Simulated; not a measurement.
# Si5Ge7: random occupations of a lattice

Aim: for Si5Ge7, see how the arrangement of the elements on one lattice changes energy, volume and gap.

Method: DFT PBE, scalar-relativistic, plane waves, PAW.

## (1) The starting structure

The cell holds 24 atoms (Ge14Si10): a = 7.897 Å, b = 7.897 Å, c = 9.672 Å, α = 90.00°, β = 90.00°, γ = 120.00°.

The sites of an ideal diamond lattice, at a guessed lattice constant, take 10 Si, 14 Ge (sublattices apart by semicolons), with a shake of 0.02 Å. Warren-Cowley parameters of the first shell (negative: unlike neighbours preferred): Ge-Si +0.23. In a cell this small the draw can fall short of the order aimed at.

Coordinates:

```cif
data_structure
_symmetry_space_group_name_H-M 'P 1'
_symmetry_Int_Tables_number 1
_cell_length_a 7.8972
_cell_length_b 7.8972
_cell_length_c 9.6720
_cell_angle_alpha 90.000
_cell_angle_beta 90.000
_cell_angle_gamma 120.000
_cell_volume 522.38
loop_
_atom_site_label
_atom_site_type_symbol
_atom_site_fract_x
_atom_site_fract_y
_atom_site_fract_z
_atom_site_occupancy
Si1 Si 0.99858 0.99894 0.00094 1
Si2 Si 0.83326 0.16644 0.66709 1
Si3 Si 0.33334 0.16639 0.66610 1
Si4 Si 0.16285 0.33451 0.33120 1
Si5 Si 0.50492 0.50103 0.00065 1
Si6 Si 0.83592 0.66667 0.66582 1
Si7 Si 0.33650 0.16840 0.92053 1
Si8 Si 0.16445 0.32945 0.57914 1
Si9 Si 0.83221 0.66223 0.91691 1
Si10 Si 0.16676 0.82981 0.58380 1
Ge1 Ge 0.49315 0.99539 0.00539 1
Ge2 Ge 0.66729 0.33336 0.33332 1
Ge3 Ge 0.00314 0.49898 0.00223 1
Ge4 Ge 0.33328 0.66598 0.66822 1
Ge5 Ge 0.66637 0.83393 0.33097 1
Ge6 Ge 0.16506 0.83637 0.33040 1
Ge7 Ge 0.83497 0.16931 0.91754 1
Ge8 Ge 0.66461 0.33385 0.58297 1
Ge9 Ge 0.49905 0.50184 0.24934 1
Ge10 Ge 0.00096 0.50155 0.25063 1
Ge11 Ge 0.33487 0.67084 0.91530 1
Ge12 Ge 0.66855 0.83643 0.58315 1
Ge13 Ge 0.49995 0.00008 0.25102 1
Ge14 Ge 0.00769 0.00265 0.24670 1
```

## (2) Relaxing on a coarse mesh

Cell and atoms move without symmetry, on a coarse mesh with loose thresholds.

File input.yaml:

```yaml
crystal:
  lattice:
    - [-5.5841318, -5.5841318, 0.0]
    - [0.0, 5.5841318, 5.5841318]
    - [-5.5841318, 5.5841318, -5.5841318]
  atoms:
    - { symbol: Si, position: [0.9985814511, 0.9989378695, 0.0009369579] }
    - { symbol: Si, position: [0.8332575424, 0.1664434836, 0.6670897334] }
    - { symbol: Si, position: [0.333341635, 0.1663851925, 0.6661044792] }
    - { symbol: Si, position: [0.1628518379, 0.3345147116, 0.3312006216] }
    - { symbol: Si, position: [0.5049230218, 0.5010286943, 0.0006516605] }
    - { symbol: Si, position: [0.8359178765, 0.6666665295, 0.6658160264] }
    - { symbol: Si, position: [0.3364982072, 0.1683989335, 0.9205297966] }
    - { symbol: Si, position: [0.1644525601, 0.3294462164, 0.5791369017] }
    - { symbol: Si, position: [0.8322070102, 0.662231792, 0.9169072453] }
    - { symbol: Si, position: [0.1667624622, 0.829814694, 0.5838018112] }
    - { symbol: Ge, position: [0.4931534097, 0.9953938203, 0.0053948449] }
    - { symbol: Ge, position: [0.6672939775, 0.3333612872, 0.3333193545] }
    - { symbol: Ge, position: [0.0031443362, 0.4989797574, 0.0022281737] }
    - { symbol: Ge, position: [0.3332783233, 0.6659828302, 0.6682151073] }
    - { symbol: Ge, position: [0.6663723282, 0.8339282937, 0.3309686457] }
    - { symbol: Ge, position: [0.1650593201, 0.8363654875, 0.3303956648] }
    - { symbol: Ge, position: [0.8349731663, 0.1693095334, 0.9175427986] }
    - { symbol: Ge, position: [0.6646099148, 0.3338483072, 0.5829667593] }
    - { symbol: Ge, position: [0.4990466378, 0.5018422759, 0.2493386485] }
    - { symbol: Ge, position: [0.0009616614, 0.5015531685, 0.2506258754] }
    - { symbol: Ge, position: [0.3348692144, 0.6708400668, 0.915296627] }
    - { symbol: Ge, position: [0.6685475825, 0.8364337769, 0.5831505671] }
    - { symbol: Ge, position: [0.499950308, 8.13799e-05, 0.2510217202] }
    - { symbol: Ge, position: [0.0076862439, 0.0026546382, 0.2467031281] }
  symmetry: { detect: false }
basis:
  ecutwfc: 420
kpoints:
  mp_grid: { grid: [2, 2, 2], shift: [0.5, 0.5, 0.5] }
hamiltonian:
  xc: pbe
scf:
  occupations: { method: gaussian, width: 0.1 }
  lower_state_search: "off"
output:
  forces: true
  stress: true
  eigenvalues: true
relax:
  adjacent_minimum: "off"
  f_tol: 0.04
  max_steps: 50
  cell: { stress_tol: 0.3 }
```

Command:

```console
$ dft run input.yaml --threads 4 --pin off --max-ram 9216MiB --backend cpu --events-out ev --progress --plain --runs-dir out
```

The log of the run, cut to the lines that bear on the results:

```text
Warning: RAYON_NUM_THREADS=4 ignored (pool sized by the plan → 4); use --threads N
[...]
Pseudopotentials: kind: paw
Pseudopotential: Si, paw, valence charge 4, recommended cutoff 420 eV (normal), Si.paw
Pseudopotential: Ge, paw, valence charge 14, recommended cutoff 420 eV (normal), Ge.paw
Functional definition: PBE
[...]
Crystal: 24 atoms, lattice volume = 522.382 Å³
Basis set: ecut = 420 eV, 10167 PW (Γ), exchange–correlation on 108×108×144 points (8 copies of the dense FFT grid, shifted against one another)
Bands: 142, of which v1, the nominal top of the filled ones, is band 118 counted from 1 (117 counted from 0)
Symmetry: 1 space group operations
k-points: 4 of 8 (time reversal used)
[...]
SCF converged after 6 iterations
Free energy (F): -66487.886494 eV
[...]
E sigma→0 (E₀):  -66487.886494 eV
Entropy (-TS):   -0.000000 eV (-0.000 meV/atom)
Fermi energy:    7.373454 eV
[...]
--- Forces (eV/Å), atoms counted from 1 ---
  atom   1  Si    -0.03692154     0.02640874    -0.02390566
  atom   2  Si     0.00978207    -0.02198484    -0.01417639
  atom   3  Si    -0.00631709     0.02849817     0.01445919
  atom   4  Si    -0.01809417    -0.00090058    -0.02022396
  atom   5  Si    -0.02408712     0.02122752    -0.02857378
  atom   6  Si     0.01133635     0.01750618     0.00102743
  atom   7  Si     0.00832561    -0.02685773     0.00213680
  atom   8  Si     0.00009524    -0.00762508     0.02065867
```

## (3) The output, continued: elements placed on the diamond lattice with like neighbours

The log, continued:

```text
  atom   9  Si     0.01238793    -0.02681229     0.00442459
  atom  10  Si     0.00215888    -0.01702283     0.01142042
  atom  11  Ge    -0.01502603    -0.01846647    -0.00350391
  atom  12  Ge    -0.00017890     0.00097863    -0.00012300
  atom  13  Ge    -0.01429465    -0.00107302    -0.01012318
  atom  14  Ge    -0.01091279    -0.01482011     0.00814243
  atom  15  Ge    -0.01507675    -0.01445579    -0.00904477
  atom  16  Ge    -0.01985643    -0.00280052    -0.00396230
  atom  17  Ge     0.01629040     0.02796792     0.00929731
  atom  18  Ge     0.00006453    -0.00336694    -0.01404065
  atom  19  Ge     0.00928731    -0.01128460     0.00121921
  atom  20  Ge     0.01152404    -0.00855671     0.01504184
  atom  21  Ge     0.00888898     0.02954719     0.00813183
  atom  22  Ge     0.01225770     0.01321310    -0.01223642
  atom  23  Ge     0.03105382     0.02456985     0.01773553
  atom  24  Ge     0.02731569    -0.01388877     0.02622182
  max |Σ_I F_I| component: 3.07e-6 eV/Å
--- Stress (GPa, compression-positive) ---
        0.017838       0.026580       0.020786
        0.026580       0.055960       0.035147
        0.020786       0.035147       0.026532
  P = ⅓ Tr σ = 0.0334 GPa (0.334 kbar)
--- Band table (eV) ---
  k-point 0: bands = ["-17.2780", "-17.2745", "-17.2712", "-17.2692", "-17.2650", "-17.2609", "-17.2584", "-17.2469", "-17.2462", "-17.2420", "-17.2277", "-17.2167", "-17.2129", "-17.2036", "-17.1926", "-17.1865", "-17.1774", "-17.1711", "-17.1688", "-17.1679", "-17.1655", "-17.1630", "-17.1591", "-17.1574", "-17.1544", "-17.1466", "-17.1432", "-17.1415", "-17.1386", "-17.1364", "-17.1295", "-17.1276", "-17.1199", "-17.1143", "-17.1112", "-17.1080", "-17.0990", "-17.0982", "-17.0971", "-17.0947", "-17.0894", "-17.0842", "-17.0835", "-17.0777", "-17.0745", "-17.0706", "-17.0676", "-17.0602", "-17.0557", "-17.0496", "-17.0482", "-17.0426", "-17.0394", "-17.0383", "-17.0332", "-17.0282", "-17.0244", "-17.0144", "-17.0083", "-17.0003", "-16.9951", "-16.9880", "-16.9831", "-16.9757", "-16.9729", "-16.9633", "-16.9567", "-16.9496", "-16.9394", "-16.9371", "-4.3944", "-3.8135", "-3.7384", "-3.6657", "-3.1867", "-2.9850", "-2.6648", "-2.2694", "-2.1360", "-2.0097", "-1.8682", "-1.6124", "-0.3129", "-0.0638", "0.0227", "0.1773", "0.2252", "0.5639", "1.1584", "1.3776", "1.9728", "2.3828", "2.4354", "3.0974", "3.1272", "3.2077", "3.4695", "3.5198", "3.7873", "3.8570", "4.3132", "4.3551", "4.4091", "4.4721", "4.6001", "4.6258", "4.7352", "4.7988", "4.9065", "5.1576", "5.2445", "5.2916", "5.5276", "5.7741", "5.8236", "5.9388", "6.3106", "6.3991", "8.5758", "8.9134", "9.0804", "9.1128", "9.4016", "9.4644", "9.5105", "9.7031", "9.7592", "9.8681", "9.9013", "10.0328", "10.1813", "10.2082", "10.4780", "10.5305", "10.6292", "10.7494", "10.8234", "10.8546", "11.0571", "11.3482", "11.3962", "11.4737"]
  k-point 1: bands = ["-17.2777", "-17.2747", "-17.2721", "-17.2687", "-17.2654", "-17.2595", "-17.2578", "-17.2509", "-17.2456", "-17.2359", "-17.2306", "-17.2219", "-17.2092", "-17.2028", "-17.1922", "-17.1868", "-17.1756", "-17.1741", "-17.1693", "-17.1662", "-17.1661", "-17.1637", "-17.1611", "-17.1563", "-17.1527", "-17.1462", "-17.1441", "-17.1416", "-17.1381", "-17.1358", "-17.1288", "-17.1276", "-17.1207", "-17.1145", "-17.1104", "-17.1063", "-17.1016", "-17.0989", "-17.0969", "-17.0947", "-17.0894", "-17.0861", "-17.0809", "-17.0787", "-17.0740", "-17.0704", "-17.0674", "-17.0605", "-17.0552", "-17.0513", "-17.0469", "-17.0444", "-17.0386", "-17.0368", "-17.0345", "-17.0273", "-17.0238", "-17.0147", "-17.0079", "-17.0002", "-16.9948", "-16.9881", "-16.9828", "-16.9782", "-16.9726", "-16.9623", "-16.9565", "-16.9499", "-16.9394", "-16.9371", "-4.3930", "-3.8279", "-3.7510", "-3.6357", "-3.1781", "-2.9970", "-2.6658", "-2.2942", "-2.1428", "-1.9355", "-1.9110", "-1.6056", "-0.3218", "-0.0878", "0.0555", "0.1167", "0.2750", "0.5752", "1.1431", "1.3929", "1.9807", "2.3022", "2.5069", "3.0976", "3.1184", "3.2101", "3.4684", "3.5092", "3.7993", "3.8590", "4.3174", "4.3446", "4.4096", "4.4805", "4.5743", "4.6478", "4.7319", "4.8044", "4.9167", "5.1632", "5.2400", "5.2828", "5.5268", "5.7606", "5.8195", "5.9446", "6.3199", "6.3962", "8.5736", "8.9320", "9.0636", "9.1493", "9.3778", "9.4527", "9.4890", "9.6415", "9.8122", "9.8716", "9.9374", "10.0375", "10.1426", "10.2005", "10.4694", "10.5678", "10.6346", "10.7417", "10.8223", "10.8609", "11.0578", "11.3567", "11.4329", "11.4463"]
  k-point 2: bands = ["-17.2760", "-17.2709", "-17.2681", "-17.2667", "-17.2652", "-17.2589", "-17.2552", "-17.2487", "-17.2478", "-17.2313", "-17.2259", "-17.2185", "-17.2145", "-17.2109", "-17.1933", "-17.1883", "-17.1827", "-17.1798", "-17.1759", "-17.1713", "-17.1659", "-17.1625", "-17.1600", "-17.1575", "-17.1539", "-17.1494", "-17.1477", "-17.1447", "-17.1429", "-17.1404", "-17.1351", "-17.1258", "-17.1192", "-17.1177", "-17.1087", "-17.1078", "-17.1000", "-17.0974", "-17.0937", "-17.0892", "-17.0866", "-17.0834", "-17.0824", "-17.0779", "-17.0754", "-17.0671", "-17.0582", "-17.0548", "-17.0525", "-17.0503", "-17.0458", "-17.0410", "-17.0379", "-17.0329", "-17.0285", "-17.0262", "-17.0206", "-17.0144", "-17.0074", "-17.0037", "-16.9955", "-16.9872", "-16.9825", "-16.9810", "-16.9721", "-16.9654", "-16.9558", "-16.9533", "-16.9445", "-16.9401", "-4.7148", "-4.0458", "-3.3973", "-3.0852", "-2.9864", "-2.9397", "-2.8239", "-2.2681", "-2.0963", "-1.9924", "-1.8879", "-1.5423", "-0.3830", "-0.1506", "-0.0558", "0.1068", "0.2138", "0.5135", "0.5607", "0.6800", "0.7653", "1.8614", "2.8588", "3.2970", "3.3293", "3.5752", "3.9923", "4.0002", "4.4189", "4.4424", "4.5102", "4.5759", "4.6264", "4.6900", "4.7206", "4.7866", "4.8105", "4.8587", "5.0660", "5.1060", "5.6029", "5.7234", "5.8165", "5.8672", "5.9381", "6.0015", "6.6276", "7.0008", "8.0369", "8.2880", "8.3517", "8.6269", "8.7646", "8.8644", "8.9690", "9.0151", "9.1090", "9.2703", "9.3934", "9.5189", "9.7716", "9.9427", "10.0381", "10.1471", "10.3491", "10.5077", "10.5602", "10.8615", "10.9895", "11.0647", "11.1182", "11.1800"]
  k-point 3: bands = ["-17.2758", "-17.2710", "-17.2683", "-17.2662", "-17.2645", "-17.2623", "-17.2547", "-17.2481", "-17.2442", "-17.2334", "-17.2255", "-17.2217", "-17.2163", "-17.2061", "-17.1937", "-17.1872", "-17.1823", "-17.1808", "-17.1755", "-17.1719", "-17.1665", "-17.1634", "-17.1602", "-17.1577", "-17.1528", "-17.1502", "-17.1483", "-17.1447", "-17.1421", "-17.1375", "-17.1351", "-17.1275", "-17.1207", "-17.1169", "-17.1111", "-17.1055", "-17.1000", "-17.0965", "-17.0925", "-17.0900", "-17.0879", "-17.0834", "-17.0819", "-17.0775", "-17.0752", "-17.0674", "-17.0583", "-17.0563", "-17.0521", "-17.0508", "-17.0452", "-17.0418", "-17.0376", "-17.0314", "-17.0288", "-17.0265", "-17.0189", "-17.0143", "-17.0073", "-17.0042", "-16.9977", "-16.9887", "-16.9813", "-16.9782", "-16.9733", "-16.9658", "-16.9557", "-16.9533", "-16.9445", "-16.9400", "-4.7097", "-4.0659", "-3.4370", "-2.9981", "-2.9105", "-2.8396", "-2.7293", "-2.6306", "-2.4968", "-1.9302", "-1.2127", "-1.0413", "-0.9691", "-0.9172", "-0.0583", "0.1750", "0.2554", "0.5634", "0.9087", "0.9850", "1.0684", "1.3113", "2.8553", "3.1421", "3.7783", "3.8049", "3.9095", "3.9378", "3.9802", "4.0276", "4.4323", "4.4561", "4.5025", "4.6067", "4.9447", "4.9671", "5.0274", "5.0528", "5.2042", "5.3909", "5.5465", "5.5878", "5.6084", "5.8341", "6.0781", "6.4053", "6.4647", "6.6332", "7.7461", "8.1154", "8.4925", "8.7709", "8.9288", "9.0478", "9.1566", "9.2130", "9.2492", "9.2713", "9.3456", "9.4330", "9.4755", "9.9189", "9.9424", "10.0819", "10.6178", "10.6725", "10.7654", "10.7992", "10.8918", "10.8961", "10.9577", "10.9986"]
--- Relaxed structure (3 steps of the walk, 3 accepted, 1 SCFs on fresh bases) ---
  F+E_penalty+E_count = -66487.88649395 eV   max|allowed force component| = 3.692e-2 eV/Å   (the final SCF, on the basis selected at the relaxed cell)
  cell:  # Å, volume = 533.7472 Å³
    - [-5.636869384654105, -5.531884174253156, 0.040902552391062365]
    - [-0.04189558413125469, 5.532877205993348, 5.636965730765326]
    - [-5.664158956798835, 5.600076298788949, -5.662269239429672]
  atoms:
    - { symbol: Si, position: [1.0040658723234126, 0.9982152442744057, -0.0037492714612591405] }
    - { symbol: Si, position: [0.8402910809406807, 0.16874277311918806, 0.6641749209072056] }
    - { symbol: Si, position: [0.3284174764540996, 0.1652434485962212, 0.6689890977248056] }
    - { symbol: Si, position: [0.1681040233488577, 0.3311026089367747, 0.33537504121785233] }
    - { symbol: Si, position: [0.5024403843610172, 0.49655832112231135, -0.004309562139191814] }
    - { symbol: Si, position: [0.8381610068154186, 0.6687117067431708, 0.6732539212198607] }
    - { symbol: Si, position: [0.32917262529187175, 0.1703068434276962, 0.9127085613147543] }
    - { symbol: Si, position: [0.16533975196726422, 0.3283846551324542, 0.5799973899249143] }
    - { symbol: Si, position: [0.832018333497778, 0.67001147843959, 0.917292096186221] }
    - { symbol: Si, position: [0.16283031052041141, 0.8372501487150251, 0.5895612146679624] }
    - { symbol: Ge, position: [0.4974534231082769, 1.0033871147686484, -0.004233529901325583] }
    - { symbol: Ge, position: [0.6665576741981828, 0.3342940228014967, 0.3373276854010713] }
    - { symbol: Ge, position: [-0.0013573753086714435, 0.5014484640589629, 0.000306317688906238] }
    - { symbol: Ge, position: [0.3292383904944871, 0.6631347981487503, 0.6622497594709752] }
    - { symbol: Ge, position: [0.669070312979493, 0.8325975266440673, 0.3309748808454031] }
    - { symbol: Ge, position: [0.16507383586982838, 0.8342488060959724, 0.3405175395965653] }
    - { symbol: Ge, position: [0.8374326569467984, 0.16497893680912457, 0.9126565704856933] }
    - { symbol: Ge, position: [0.6659416046994014, 0.3346316161389143, 0.5908953133627664] }
    - { symbol: Ge, position: [0.49512588251464407, 0.49721849853444, 0.24525091385822245] }
    - { symbol: Ge, position: [0.0024121420502492275, 0.4984983843558073, 0.2544296408168583] }
    - { symbol: Ge, position: [0.33510553784915265, 0.6639031443527668, 0.9153900387250381] }
    - { symbol: Ge, position: [0.6727459784915412, 0.8352255382023579, 0.5846658190004674] }
    - { symbol: Ge, position: [0.49847449260499715, 0.0011103175996612646, 0.2505852937971918] }
    - { symbol: Ge, position: [0.003624606480805717, 0.005238342982192862, 0.2450334961890425] }
```

Run time: 57 s. Hardware: 4 threads of Arm Neoverse V1, shared host; peak memory 1.6 GiB.

The steps of the relaxation:

```csv
step,energy from step 1 (eV/cell),largest force component (eV/Å),pressure (GPa),volume (Å³)
1,0.0000,1.0312,1.87,522.38
2,-0.4898,0.2204,0.19,532.28
3,-0.5533,0.0370,0.03,533.75
4,-0.5552,0.0369,0.03,533.75
```

Step 1 is the start. Step 4 repeats the geometry before on a plane-wave basis chosen anew for that cell, so the energy can jump there without any move; the table keeps such jumps.

| input's cell | before | after | change |
| --- | --- | --- | --- |
| a (Å) | 7.897 | 7.898 | +0.0 % |
| b (Å) | 7.897 | 7.899 | +0.0 % |
| c (Å) | 9.672 | 9.773 | +1.0 % |
| α (°) | 90.00 | 90.52 | +0.52° |
| β (°) | 90.00 | 89.47 | -0.53° |
| γ (°) | 120.00 | 118.89 | -1.11° |
| volume (Å³/atom) | 21.77 | 22.24 | +2.2 % |


(Part 1 of 3 ends here.)
